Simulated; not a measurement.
**A two-dimensional sheet of InP of the honeycomb type: a line through a two-coordinate scan**

Aim: follow the energy of a two-dimensional sheet of InP of the honeycomb type (2 atoms in the cell) along one coordinate, lattice constant a of the sheet (both vectors scaled alike), with the other held at buckling: height of In1 above P2 = 0.857 Å.

Computed with an electronic-structure code (DFT r2SCAN, scalar-relativistic, plane waves, PAW, unless a step's input says otherwise).

29 further runs of the same task are left out: 29 set aside as unsound or not needed.

## 1. Starting point

Symmetry: P3m1, No. 156, trigonal system. Conventional cell: a = 4.002 Å, b = 4.002 Å, c = 28.000 Å, α = 90.00°, β = 90.00°, γ = 120.00°. Around In (site symmetry 3m) lie 3 P at 2.46 Å. P (site symmetry 3m) has 3 In at 2.46 Å as nearest neighbours.

Structure file:

```cif
data_structure
_symmetry_space_group_name_H-M 'P3m1'
_symmetry_Int_Tables_number 156
_cell_length_a 4.0020
_cell_length_b 4.0020
_cell_length_c 28.0000
_cell_angle_alpha 90.000
_cell_angle_beta 90.000
_cell_angle_gamma 120.000
_cell_volume 388.37
loop_
_atom_site_label
_atom_site_type_symbol
_atom_site_symmetry_multiplicity
_atom_site_Wyckoff_symbol
_atom_site_fract_x
_atom_site_fract_y
_atom_site_fract_z
_atom_site_occupancy
In1 In 1 b 0.33333 0.66667 0.51530 1
P1 P 1 c 0.66667 0.33333 0.48470 1
```

This is the geometry of the first run shown, built on a cell relaxed beforehand with the same method.

## 2. Plan of the line

Atoms count from 1 in the order of the input.

The lattice constant and the buckling of a sheet are varied, nothing relaxed.

The axes are (1) lattice constant a of the sheet (both vectors scaled alike): 8 values from 3.935 to 4.407 Å; (2) buckling: height of In1 above P2: 8 values from 0.000 to 1.000 Å.

Nothing else is relaxed. Points are written as (first, second).

## 3. Point (4.002 Å, 0.857 Å)

The sheet is isolated along c: the input cuts the Coulomb interaction between periodic copies.

Contents of input.yaml:

```yaml
crystal:
  lattice:
    - [4.002, 0.0, 0.0]
    - [-2.001, 3.4658336659, 0.0]
    - [0.0, 0.0, 28.0]
  atoms:
    - { symbol: In, position: [0.3333333333, 0.6666666667, 0.5153035714] }
    - { symbol: P, position: [0.6666666667, 0.3333333333, 0.4846964286] }
  periodic: [true, true, false]
basis:
  ecutwfc: 500
kpoints:
  mp_grid: { grid: [9, 9, 1] }
hamiltonian:
  xc: r2scan
scf:
  occupations: { method: gaussian, width: 0.02 }
output:
  forces: true
  stress: true
  eigenvalues: true
```

Started as:

```
$ dft run input.yaml --threads 1 --pin off --max-ram 3072MiB --backend cpu --events-out ev --progress --plain --runs-dir out
```

Log:

```text
Warning: RAYON_NUM_THREADS=1 ignored (pool sized by the plan → 1); use --threads N
Engine: dft, x86_64-unknown-linux-gnu
Pseudopotentials: kind: paw
Pseudopotential: In, paw, valence charge 13, recommended cutoff 500 eV (meta_gga), In.paw
Pseudopotential: P, paw, valence charge 5, recommended cutoff 500 eV (meta_gga), P.paw
Functional definition: r2SCAN
  parameter k0 = 0.174
  parameter k1 = 0.065
  parameter a1 = 4.9479
  exchange = r2scan_x(k0 = k0, k1 = k1, a1 = a1)
  correlation = r2scan_c
Crystal: 2 atoms, lattice volume = 388.367 Å³
Basis set: ecut = 500 eV, 9925 PW (Γ), exchange–correlation on 120×120×864 points (64 copies of the dense FFT grid, shifted against one another)
Bands: 13, of which v1, the nominal top of the filled ones, is band 9 counted from 1 (8 counted from 0)
Symmetry: 6 space group operations
Space group: P3m1 (ITA 156), of the structure as read, at distance tolerance 7.3e-5 Å
k-points: 12 of 81 (time reversal used)
Non-local potential: In, projectors of the file, l = 0: 2, l = 1: 2, l = 2: 2, l = 3: 2
Non-local potential: P, projectors of the file, l = 0: 2, l = 1: 2, l = 2: 2
PAW form: soft (Blöchl's): semilocal exchange-correlation on the pseudo side does not see the compensation charge
PAW frozen core: In, regenerated for the run's functional (the file was generated under x = pbe(κ = 0.804, μ = 0.2195149727645171), c = pbe(β = 0.06672455060314922))
PAW frozen core: P, regenerated for the run's functional (the file was generated under x = pbe(κ = 0.804, μ = 0.2195149727645171), c = pbe(β = 0.06672455060314922))
PAW one-centre angular grid: In, 590 points (default); XC on 289 of its mesh's 2783 points in the sphere
PAW one-centre angular grid: P, 302 points (default); XC on 160 Gauss nodes
Initial density: superposition of atomic densities (neutral atoms: chi_scale 0, normalization atom), corrected by the library's trained network
Initial wavefunctions: pseudopotential atomic-orbital guess
Functional: x = r2scan, c = r2scan; τ floored in thin density (d = 2e-4 eV/Å³)
SCF iter   1: F=—  HF=-6370.461447 eV  |F-HF|=—  |Δ(HF+E_count)|=         —  Δρ=2.39e-3  dr2=1.94e-2  dr2_τ=1.08e-2  ethr=1.77e-3  ⟨swp⟩=11.1  Hψ=1472  notcnv=0
preconditioner: auto → none  [insulator: Δε(μ)=1.331 eV  Ē_g=14.345 eV  σ=0.020 eV  W_gap=1.00  n_scr=14 (ndim 8)  ℏωp=8.0 eV  f_vac=0.811  D(μ)=0.00/eV (n_scr^D=0)  ε∞_Penn≈1.3]
SCF iter   2: F=—  HF=-6370.471506 eV  |F-HF|=—  |Δ(HF+E_count)|=   1.01e-2  Δρ=8.05e-4  dr2=3.36e-3  dr2_τ=1.31e-4  ethr=1.08e-4  ⟨swp⟩=4.2  Hψ=496  notcnv=0
SCF iter   3: F=—  HF=-6370.474468 eV  |F-HF|=—  |Δ(HF+E_count)|=   2.96e-3  Δρ=5.74e-4  dr2=6.17e-3  dr2_τ=3.91e-5  ethr=1.87e-5  ⟨swp⟩=5.4  Hψ=463  notcnv=0
SCF iter   4: F=—  HF=-6370.474106 eV  |F-HF|=—  |Δ(HF+E_count)|=   3.62e-4  Δρ=2.98e-4  dr2=1.07e-3  dr2_τ=9.89e-6  ethr=1.87e-5  ⟨swp⟩=4.3  Hψ=358  notcnv=0  defer=1
SCF iter   5: F=—  HF=-6370.474280 eV  |F-HF|=—  |Δ(HF+E_count)|=   1.74e-4  Δρ=6.68e-5  dr2=3.25e-5  dr2_τ=4.23e-7  ethr=5.96e-6  ⟨swp⟩=3.7  Hψ=289  notcnv=0  defer=1
SCF iter   6: F=—  HF=-6370.474362 eV  |F-HF|=—  |Δ(HF+E_count)|=   8.20e-5  Δρ=1.53e-5  dr2=3.47e-6  dr2_τ=5.67e-8  ethr=1.81e-7  ⟨swp⟩=2.6  Hψ=324  notcnv=0
SCF iter   7: F=-6370.474364 eV  HF=-6370.474364 eV  |F-HF|=6.48e-8  |Δ(HF+E_count)|=   1.48e-6  Δρ=3.33e-6  dr2=3.50e-8  dr2_τ=2.52e-9  ethr=5.56e-10  ⟨swp⟩=11.8  Hψ=1265  notcnv=0
SCF 1 converged in 7 iterations: F = -6370.474364 eV  dr2 = 3.50e-8
SCF converged after 7 iterations
Free energy (F): -6370.474364 eV
Harris-Foulkes:  -6370.474364 eV  (|F-HF|=6.48e-8)
Internal energy: -6370.474364 eV  (E = F + TS)
E sigma→0 (E₀):  -6370.474364 eV
Fermi energy:    -3.951916 eV
--- Per-component energies (eV) ---
  E_band       = -265.008956
  E_kinetic    = 311.713116
  E_local      = -14534.246084  (includes V_loc(G=0)·N_el)
  E_nonlocal   = 401.332570
  E_hartree    = 7018.159236
  E_xc         = -258.229437
  E_vxc        = -170.661700  (∫ρ·V_xc dr)
  E_paw        = -4759.965366  (= ΣΔE_a)
  E_vpaw       = -320.180063  (= ΣTr[D̂ρ^β])
  E_aug_tail   = 0.000008  (compensation charges beyond the density's cutoff)
  E_vtau       = 10.712013  (kinetic-family band-sum trace: ∫τ·v_τ [+ j·A + Jᵃ·Aᵃ] dr)
  E_ewald      = 5449.886888
  E_core_change = 0.874704  (= ΣΔE_core)
  E_smearing   = -0.000000  (= −TS)
  E_closure    = -0.000000  (closes the sum)
  Σ components = -6370.474364   (vs F -6370.474364, Δ=0.00e0)
--- Forces (eV/Å), atoms counted from 1 ---
  atom   1  In    -0.00000000    -0.00000000    -0.72641520
  atom   2  P      0.00000000     0.00000000     0.72644062
  max |Σ_I F_I| component: 2.54e-5 eV/Å
--- 2D stress c σ (N/m, compression-positive) ---
        2.138649      -0.000000       0.000000
        0.000000       2.138649       0.000000
        0.000000       0.000000       0.000000
  P = ½ c Tr σ = 2.1386 N/m
--- Band table (eV; the first three rows and the last of 12) ---
  k-point 0: bands = ["-19.4506", "-19.3555", "-19.3555", "-19.2024", "-19.2024", "-15.7652", "-7.8560", "-4.6097", "-4.6097", "-2.9694", "-1.4133 (-1.4138°)", "-0.6055", "0.1744"]
  k-point 1: bands = ["-19.4552", "-19.3564", "-19.3501", "-19.2056", "-19.1960", "-15.6296", "-7.7973", "-5.4890", "-4.8369", "-2.7788", "-0.9198 (-0.9249°)", "-0.4017", "0.3117"]
  k-point 2: bands = ["-19.4785", "-19.3476", "-19.3392", "-19.2127", "-19.1766", "-15.2406", "-7.9941", "-6.5315", "-5.3244", "-2.6297", "-0.8090 (-0.8092°)", "-0.1165", "0.5396"]
  k-point 11: bands = ["-19.5254", "-19.3421", "-19.3062", "-19.2044", "-19.1568", "-13.7502", "-10.1040", "-7.8428", "-5.3741", "-3.2568", "-0.0512", "1.5935", "2.3926"]
  ° read free of the cell's end (the report's vacuum.weakly_bound_levels)
```

Wall time 16 s (1 thread of Intel Xeon Platinum 8488C (Sapphire Rapids), shared host); peak memory 1.3 GiB.

This gives gap on the mesh 1.32 eV; ionisation potential 3.69 eV (top face), 5.52 eV (bottom face); electron affinity 2.38 eV (top face), 4.21 eV (bottom face).

## 4. Grid point (4.070 Å, 0.857 Å)

input.yaml: that of step 3 with these lines changed.

```diff
@@ -2,4 +2,4 @@
   lattice:
-    - [4.002, 0.0, 0.0]
-    - [-2.001, 3.4658336659, 0.0]
+    - [4.07, 0.0, 0.0]
+    - [-2.035, 3.5247233934, 0.0]
     - [0.0, 0.0, 28.0]
```

Started as:

```
$ dft run input.yaml --threads 1 --pin off --max-ram 3072MiB --backend cpu --events-out ev --progress --plain --runs-dir out
```

Log:

```text
Warning: RAYON_NUM_THREADS=1 ignored (pool sized by the plan → 1); use --threads N
[... 10 set-up lines as earlier in the session ...]
Crystal: 2 atoms, lattice volume = 401.677 Å³
Basis set: ecut = 500 eV, 10273 PW (Γ), exchange–correlation on 120×120×864 points (64 copies of the dense FFT grid, shifted against one another)
Bands: 13, of which v1, the nominal top of the filled ones, is band 9 counted from 1 (8 counted from 0)
[... 1 set-up line as earlier in the session ...]
Space group: P3m1 (ITA 156), of the structure as read, at distance tolerance 7.4e-5 Å
k-points: 12 of 81 (time reversal used)
[... 10 set-up lines as earlier in the session ...]
SCF iter   1: F=—  HF=-6370.503419 eV  |F-HF|=—  |Δ(HF+E_count)|=         —  Δρ=2.35e-3  dr2=2.07e-2  dr2_τ=9.14e-3  ethr=1.77e-3  ⟨swp⟩=11.3  Hψ=1463  notcnv=0
preconditioner: auto → none  [insulator: Δε(μ)=1.419 eV  Ē_g=14.259 eV  σ=0.020 eV  W_gap=1.00  n_scr=14 (ndim 8)  ℏωp=7.9 eV  f_vac=0.811  D(μ)=0.00/eV (n_scr^D=0)  ε∞_Penn≈1.3]
SCF iter   2: F=—  HF=-6370.512717 eV  |F-HF|=—  |Δ(HF+E_count)|=   9.30e-3  Δρ=8.45e-4  dr2=6.52e-3  dr2_τ=1.49e-4  ethr=1.15e-4  ⟨swp⟩=4.2  Hψ=496  notcnv=0
SCF iter   3: F=—  HF=-6370.516520 eV  |F-HF|=—  |Δ(HF+E_count)|=   3.80e-3  Δρ=7.69e-4  dr2=1.53e-2  dr2_τ=8.25e-5  ethr=3.62e-5  ⟨swp⟩=4.9  Hψ=424  notcnv=0  recentre
SCF iter   4: F=—  HF=-6370.514609 eV  |F-HF|=—  |Δ(HF+E_count)|=   1.91e-3  Δρ=2.79e-4  dr2=4.15e-4  dr2_τ=7.47e-6  ethr=3.62e-5  ⟨swp⟩=4.9  Hψ=398  notcnv=0
SCF iter   5: F=—  HF=-6370.515033 eV  |F-HF|=—  |Δ(HF+E_count)|=   4.24e-4  Δρ=4.65e-5  dr2=1.13e-5  dr2_τ=2.52e-7  ethr=2.31e-6  ⟨swp⟩=4.2  Hψ=390  notcnv=0
SCF iter   6: F=—  HF=-6370.515088 eV  |F-HF|=—  |Δ(HF+E_count)|=   5.45e-5  Δρ=1.44e-5  dr2=1.51e-6  dr2_τ=1.37e-7  ethr=6.27e-8  ⟨swp⟩=3.2  Hψ=320  notcnv=0
SCF iter   7: F=—  HF=-6370.515088 eV  |F-HF|=—  |Δ(HF+E_count)|=   4.91e-7  Δρ=4.73e-6  dr2=1.39e-7  dr2_τ=2.35e-9  ethr=8.41e-9  ⟨swp⟩=3.0  Hψ=286  notcnv=0
SCF iter   8: F=-6370.515088 eV  HF=-6370.515088 eV  |F-HF|=6.22e-9  |Δ(HF+E_count)|=   9.42e-8  Δρ=8.86e-7  dr2=1.02e-8  dr2_τ=1.26e-10  ethr=5.56e-10  ⟨swp⟩=11.7  Hψ=971  notcnv=0
SCF 1 converged in 8 iterations: F = -6370.515088 eV  dr2 = 1.02e-8
SCF converged after 8 iterations
Free energy (F): -6370.515088 eV
Harris-Foulkes:  -6370.515088 eV  (|F-HF|=6.22e-9)
Internal energy: -6370.515088 eV  (E = F + TS)
E sigma→0 (E₀):  -6370.515088 eV
Fermi energy:    -4.045287 eV
--- Per-component energies (eV) ---
  E_band       = -265.212447
  E_kinetic    = 310.450967
  E_local      = -14115.044896  (includes V_loc(G=0)·N_el)
  E_nonlocal   = 401.160447
  E_hartree    = 6808.773801
  E_xc         = -257.656672
  E_vxc        = -169.873745  (∫ρ·V_xc dr)
  E_paw        = -4759.926691  (= ΣΔE_a)
  E_vpaw       = -320.150982  (= ΣTr[D̂ρ^β])
  E_aug_tail   = 0.000008  (compensation charges beyond the density's cutoff)
  E_vtau       = 10.695463  (kinetic-family band-sum trace: ∫τ·v_τ [+ j·A + Jᵃ·Aᵃ] dr)
  E_ewald      = 5240.853244
  E_core_change = 0.874704  (= ΣΔE_core)
  E_smearing   = -0.000000  (= −TS)
  E_closure    = 0.000000  (closes the sum)
  Σ components = -6370.515088   (vs F -6370.515088, Δ=0.00e0)
--- Forces (eV/Å), atoms counted from 1 ---
  atom   1  In    -0.00000000    -0.00000000    -0.91584684
  atom   2  P      0.00000000     0.00000000     0.91585707
  max |Σ_I F_I| component: 1.02e-5 eV/Å
--- 2D stress c σ (N/m, compression-positive) ---
        0.656440      -0.000000       0.000000
        0.000000       0.656440       0.000000
        0.000000       0.000000       0.000000
  P = ½ c Tr σ = 0.6564 N/m
--- Band table (eV; the first three rows and the last of 12) ---
  k-point 0: bands = ["-19.4730", "-19.3779", "-19.3779", "-19.2423", "-19.2423", "-15.6274", "-7.7979", "-4.7447", "-4.7447", "-3.0653", "-1.6205 (-1.6206°)", "-0.6025", "0.1846"]
  k-point 1: bands = ["-19.4740", "-19.3819", "-19.3741", "-19.2449", "-19.2359", "-15.5004", "-7.7629", "-5.5810", "-4.9555", "-2.8299", "-1.1312 (-1.1320°)", "-0.4349", "0.2926"]
  k-point 2: bands = ["-19.4870", "-19.3816", "-19.3668", "-19.2511", "-19.2172", "-15.1377", "-8.0444", "-6.4878", "-5.4103", "-2.6870", "-0.9858 (-0.9859°)", "-0.1315", "0.4975"]
  k-point 11: bands = ["-19.5218", "-19.3718", "-19.3529", "-19.2446", "-19.1965", "-13.7865", "-10.0515", "-7.7594", "-5.3782", "-3.3219", "-0.0863", "1.4973", "2.0675"]
  ° read free of the cell's end (the report's vacuum.weakly_bound_levels)
```

It took 16 s on 1 thread of Intel Xeon Platinum 8488C (Sapphire Rapids), shared host; peak memory 1.3 GiB.

This gives gap on the mesh 1.40 eV; ionisation potential 3.85 eV (top face), 5.64 eV (bottom face); electron affinity 2.45 eV (top face), 4.24 eV (bottom face).

## 5. Grid point (4.137 Å, 0.857 Å)

input.yaml: that of step 4 with these lines changed.

```diff
@@ -2,4 +2,4 @@
   lattice:
-    - [4.07, 0.0, 0.0]
-    - [-2.035, 3.5247233934, 0.0]
+    - [4.137, 0.0, 0.0]
+    - [-2.0685, 3.5827470955, 0.0]
     - [0.0, 0.0, 28.0]
```

Started as:

```
$ dft run input.yaml --threads 1 --pin off --max-ram 3072MiB --backend cpu --events-out ev --progress --plain --runs-dir out
```

Log:

```text
Warning: RAYON_NUM_THREADS=1 ignored (pool sized by the plan → 1); use --threads N
[... 10 set-up lines as earlier in the session ...]
Crystal: 2 atoms, lattice volume = 415.011 Å³
Basis set: ecut = 500 eV, 10513 PW (Γ), exchange–correlation on 128×128×864 points (64 copies of the dense FFT grid, shifted against one another)
Bands: 13, of which v1, the nominal top of the filled ones, is band 9 counted from 1 (8 counted from 0)
[... 1 set-up line as earlier in the session ...]
Space group: P3m1 (ITA 156), of the structure as read, at distance tolerance 7.5e-5 Å
k-points: 12 of 81 (time reversal used)
[... 10 set-up lines as earlier in the session ...]
SCF iter   1: F=—  HF=-6370.505971 eV  |F-HF|=—  |Δ(HF+E_count)|=         —  Δρ=2.33e-3  dr2=2.27e-2  dr2_τ=7.82e-3  ethr=1.77e-3  ⟨swp⟩=10.6  Hψ=1405  notcnv=0
preconditioner: auto → none  [insulator: Δε(μ)=1.491 eV  Ē_g=14.180 eV  σ=0.020 eV  W_gap=1.00  n_scr=14 (ndim 8)  ℏωp=7.7 eV  f_vac=0.810  D(μ)=0.00/eV (n_scr^D=0)  ε∞_Penn≈1.3]
SCF iter   2: F=—  HF=-6370.514311 eV  |F-HF|=—  |Δ(HF+E_count)|=   8.34e-3  Δρ=9.03e-4  dr2=1.10e-2  dr2_τ=1.79e-4  ethr=1.26e-4  ⟨swp⟩=4.4  Hψ=505  notcnv=0
SCF iter   3: F=—  HF=-6370.517347 eV  |F-HF|=—  |Δ(HF+E_count)|=   3.04e-3  Δρ=8.10e-4  dr2=1.68e-2  dr2_τ=9.37e-5  ethr=6.11e-5  ⟨swp⟩=4.8  Hψ=403  notcnv=0
SCF iter   4: F=—  HF=-6370.515384 eV  |F-HF|=—  |Δ(HF+E_count)|=   1.96e-3  Δρ=2.61e-4  dr2=3.02e-4  dr2_τ=9.49e-6  ethr=6.11e-5  ⟨swp⟩=3.8  Hψ=321  notcnv=0
SCF iter   5: F=—  HF=-6370.515914 eV  |F-HF|=—  |Δ(HF+E_count)|=   5.30e-4  Δρ=8.07e-5  dr2=3.26e-5  dr2_τ=4.64e-6  ethr=1.68e-6  ⟨swp⟩=4.2  Hψ=395  notcnv=0
SCF iter   6: F=—  HF=-6370.515970 eV  |F-HF|=—  |Δ(HF+E_count)|=   5.60e-5  Δρ=3.19e-5  dr2=4.11e-6  dr2_τ=9.01e-8  ethr=1.81e-7  ⟨swp⟩=2.2  Hψ=262  notcnv=0
SCF iter   7: F=—  HF=-6370.515974 eV  |F-HF|=—  |Δ(HF+E_count)|=   4.47e-6  Δρ=6.72e-6  dr2=4.06e-7  dr2_τ=1.56e-8  ethr=2.28e-8  ⟨swp⟩=3.0  Hψ=303  notcnv=0
SCF iter   8: F=-6370.515974 eV  HF=-6370.515974 eV  |F-HF|=3.21e-10  |Δ(HF+E_count)|=   1.36e-8  Δρ=8.67e-7  dr2=4.58e-9  dr2_τ=9.60e-11  ethr=5.56e-10  ⟨swp⟩=12.2  Hψ=1066  notcnv=0
SCF 1 converged in 8 iterations: F = -6370.515974 eV  dr2 = 4.58e-9
SCF converged after 8 iterations
Free energy (F): -6370.515974 eV
Harris-Foulkes:  -6370.515974 eV  (|F-HF|=3.21e-10)
Internal energy: -6370.515974 eV  (E = F + TS)
E sigma→0 (E₀):  -6370.515974 eV
Fermi energy:    -4.129149 eV
--- Per-component energies (eV) ---
  E_band       = -265.401493
  E_kinetic    = 309.304893
  E_local      = -13722.861624  (includes V_loc(G=0)·N_el)
  E_nonlocal   = 401.011815
  E_hartree    = 6612.852963
  E_xc         = -257.132960
  E_vxc        = -169.156121  (∫ρ·V_xc dr)
  E_paw        = -4759.870581  (= ΣΔE_a)
  E_vpaw       = -320.088531  (= ΣTr[D̂ρ^β])
  E_aug_tail   = 0.000008  (compensation charges beyond the density's cutoff)
  E_vtau       = 10.684528  (kinetic-family band-sum trace: ∫τ·v_τ [+ j·A + Jᵃ·Aᵃ] dr)
  E_ewald      = 5045.304807
  E_core_change = 0.874704  (= ΣΔE_core)
  E_smearing   = -0.000000  (= −TS)
  E_closure    = -0.000000  (closes the sum)
  Σ components = -6370.515974   (vs F -6370.515974, Δ=0.00e0)
--- Forces (eV/Å), atoms counted from 1 ---
  atom   1  In     0.00000000     0.00000000    -1.05892284
  atom   2  P      0.00000000    -0.00000000     1.05888046
  max |Σ_I F_I| component: 4.24e-5 eV/Å
--- 2D stress c σ (N/m, compression-positive) ---
       -0.555431      -0.000000      -0.000000
       -0.000000      -0.555431      -0.000000
        0.000000       0.000000       0.000000
  P = ½ c Tr σ = -0.5554 N/m
--- Band table (eV; the first three rows and the last of 12) ---
  k-point 0: bands = ["-19.4986", "-19.4040", "-19.4040", "-19.2807", "-19.2807", "-15.4964", "-7.7487", "-4.8612", "-4.8612", "-3.1937", "-1.7802 (-1.7802°)", "-0.5926", "0.1975"]
  k-point 1: bands = ["-19.4973", "-19.4096", "-19.4016", "-19.2831", "-19.2744", "-15.3777", "-7.7386", "-5.6536", "-5.0570", "-2.9012", "-1.3337 (-1.3339°)", "-0.4437", "0.2503"]
  k-point 2: bands = ["-19.5021", "-19.4155", "-19.3970", "-19.2887", "-19.2567", "-15.0398", "-8.0920", "-6.4396", "-5.4821", "-2.7533", "-1.1464 (-1.1464°)", "-0.1469", "0.4422"]
  k-point 11: bands = ["-19.5248", "-19.4033", "-19.3982", "-19.2841", "-19.2360", "-13.8139", "-9.9992", "-7.6768", "-5.3786", "-3.3824", "-0.1191", "1.4021", "1.7592"]
  ° read free of the cell's end (the report's vacuum.weakly_bound_levels)
```

Wall time 21 s (1 thread of Intel Xeon Platinum 8488C (Sapphire Rapids), shared host); peak memory 1.4 GiB.

Read from this run: gap on the mesh 1.46 eV; ionisation potential 3.99 eV (top face), 5.73 eV (bottom face); electron affinity 2.53 eV (top face), 4.27 eV (bottom face).

## 6. The run at (4.204 Å, 0.857 Å)

input.yaml: that of step 5 with these lines changed.

```diff
@@ -2,4 +2,4 @@
   lattice:
-    - [4.137, 0.0, 0.0]
-    - [-2.0685, 3.5827470955, 0.0]
+    - [4.204, 0.0, 0.0]
+    - [-2.102, 3.6407707975, 0.0]
     - [0.0, 0.0, 28.0]
```

Started as:

```
$ dft run input.yaml --threads 1 --pin off --max-ram 3072MiB --backend cpu --events-out ev --progress --plain --runs-dir out
```

Log:

```text
[... 36 lines left out ...]
SCF 1 converged in 8 iterations: F = -6370.483578 eV  dr2 = 5.68e-9
SCF converged after 8 iterations
Free energy (F): -6370.483578 eV
Harris-Foulkes:  -6370.483578 eV  (|F-HF|=1.66e-9)
Internal energy: -6370.483578 eV  (E = F + TS)
E sigma→0 (E₀):  -6370.483578 eV
Fermi energy:    -4.205742 eV
--- Per-component energies (eV) ---
  E_band       = -265.573313
  E_kinetic    = 308.249355
  E_local      = -13350.040569  (includes V_loc(G=0)·N_el)
  E_nonlocal   = 400.879052
  E_hartree    = 6426.575669
  E_xc         = -256.648024
  E_vxc        = -168.494539  (∫ρ·V_xc dr)
  E_paw        = -4759.795909  (= ΣΔE_a)
  E_vpaw       = -319.993012  (= ΣTr[D̂ρ^β])
  E_aug_tail   = 0.000008  (compensation charges beyond the density's cutoff)
  E_vtau       = 10.678658  (kinetic-family band-sum trace: ∫τ·v_τ [+ j·A + Jᵃ·Aᵃ] dr)
  E_ewald      = 4859.422137
  E_core_change = 0.874704  (= ΣΔE_core)
  E_smearing   = -0.000000  (= −TS)
  E_closure    = -0.000000  (closes the sum)
  Σ components = -6370.483578   (vs F -6370.483578, Δ=0.00e0)
--- Forces (eV/Å), atoms counted from 1 ---
  atom   1  In    -0.00000000    -0.00000000    -1.16522117
  atom   2  P      0.00000000     0.00000000     1.16523158
  max |Σ_I F_I| component: 1.04e-5 eV/Å
--- 2D stress c σ (N/m, compression-positive) ---
       -1.553950       0.000000       0.000000
        0.000000      -1.553950       0.000000
        0.000000       0.000000       0.000000
  P = ½ c Tr σ = -1.5540 N/m
--- Band table (eV; the first three rows and the last of 12) ---
  k-point 0: bands = ["-19.5262", "-19.4330", "-19.4330", "-19.3176", "-19.3176", "-15.3706", "-7.7079", "-4.9627", "-4.9627", "-3.3503", "-1.8953 (-1.8953°)", "-0.5786", "0.2119"]
  k-point 1: bands = ["-19.5236", "-19.4389", "-19.4315", "-19.3199", "-19.3115", "-15.2597", "-7.7237", "-5.7100", "-5.1449", "-2.9954", "-1.5091 (-1.5092°)", "-0.4422", "0.1523"]
  k-point 2: bands = ["-19.5224", "-19.4486", "-19.4290", "-19.3254", "-19.2950", "-14.9455", "-8.1367", "-6.3882", "-5.5424", "-2.8302", "-1.2917 (-1.2918°)", "-0.1646", "0.3702"]
  k-point 11: bands = ["-19.5332", "-19.4422", "-19.4359", "-19.3226", "-19.2750", "-13.8340", "-9.9464", "-7.5941", "-5.3759", "-3.4395", "-0.1503", "1.3045", "1.4638"]
  ° read free of the cell's end (the report's vacuum.weakly_bound_levels)
```

Wall time 18 s (1 thread of Intel Xeon Platinum 8488C (Sapphire Rapids), shared host); peak memory 1.4 GiB.

From the log: gap on the mesh 1.51 eV; ionisation potential 4.11 eV (top face), 5.81 eV (bottom face); electron affinity 2.60 eV (top face), 4.30 eV (bottom face).

(Continued in part 2 of 2.)
